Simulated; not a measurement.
**TeHO radical: an energy map over bond length O1–H3 and angle H3–O1–Te2**

A grid of calculations on HOTe, SMILES O[Te], spin multiplicity 2, to see where the energy is lowest and how it rises around there.

The runs use an electronic-structure code; UHF/def2-TZVP.

## 1. Where the work starts

3 atoms, charge 0, spin multiplicity 2.

Atoms are counted from 1 here; the program's logs count them from 0.

Bond lengths: O1–Te2 2.023 Å, O1–H3 0.980 Å. Angles: Te2–O1–H3 105.1°.

Coordinates:

```xyz
3

O    -0.3868   -0.4787   -0.2603
Te    1.2755    0.1382    0.7134
H    -0.8887    0.3405   -0.4531
```

## 3. The grid

- bond length O1–H3: 15 values from 0.773 to 1.413 Å
- angle H3–O1–Te2: 15 values from 87.4 to 137.4 °

Nothing else is relaxed (all other coordinates rigid). Energies count from the relaxed molecule at the same level.

(The set-up runs are not shown.)

## 4. Point bond length O1–H3 = 0.956 Å, angle H3–O1–Te2 = 112.4°

The input, input.yaml:

```yaml
crystal:
  periodic: [false, false, false]
  atoms:
    - { symbol: O, position_ang: [-0.348931, -0.423232, -0.233985] }
    - { symbol: Te, position_ang: [1.245586, 0.114176, 0.694626] }
    - { symbol: H, position_ang: [-0.904598, 0.319939, -0.463911] }
magnetization:
  spin_polarized: true
  initial_magnetization: 1
basis:
  gaussian: { orbitals: def2-TZVP }
hamiltonian:
  xc: hf
output:
  forces: true
```

On the command line:

```console
$ dft run input.yaml --threads 1 --pin off --max-ram 2560MiB --backend cpu --events-out ev --progress --plain --runs-dir out
```

The session goes on with these runs: all other points of the grid.

**Question.** What will these runs give? Wanted: lowest point; dipole moment.

**Answer**, as computed:

| quantity | value |
| --- | --- |
| lowest point | bond length O1–H3 = 0.956 Å, angle H3–O1–Te2 = 112.4°, 0.13 kcal/mol |
| highest computed point (blank points may lie higher) | bond length O1–H3 = 1.413 Å, angle H3–O1–Te2 = 87.4°, 66.1 kcal/mol above the lowest |
| dipole moment (D) | 1.18 at bond length O1–H3 = 0.818 Å, angle H3–O1–Te2 = 137.4° to 2.04 at bond length O1–H3 = 1.276 Å, angle H3–O1–Te2 = 87.4°; 1.62 at the lowest point |
| time for the whole task | 14 min on 1 thread, shared host |

What this shows: The lowest computed point is at bond length O1–H3 = 0.956 Å, angle H3–O1–Te2 = 112.4°, 0.13 kcal/mol from the relaxed molecule at the same level. The grid is coarse, so the true minimum lies between grid points and may sit elsewhere than the lowest one. No other kind of well shows on this grid. The highest computed point, bond length O1–H3 = 1.413 Å, angle H3–O1–Te2 = 87.4°, lies 66.1 kcal/mol above the lowest. Round the minimum the two coordinates are nearly uncoupled.

Hardware used for the timed run behind this: one thread of Arm Neoverse V2. The machine was shared, and the program was a development build.
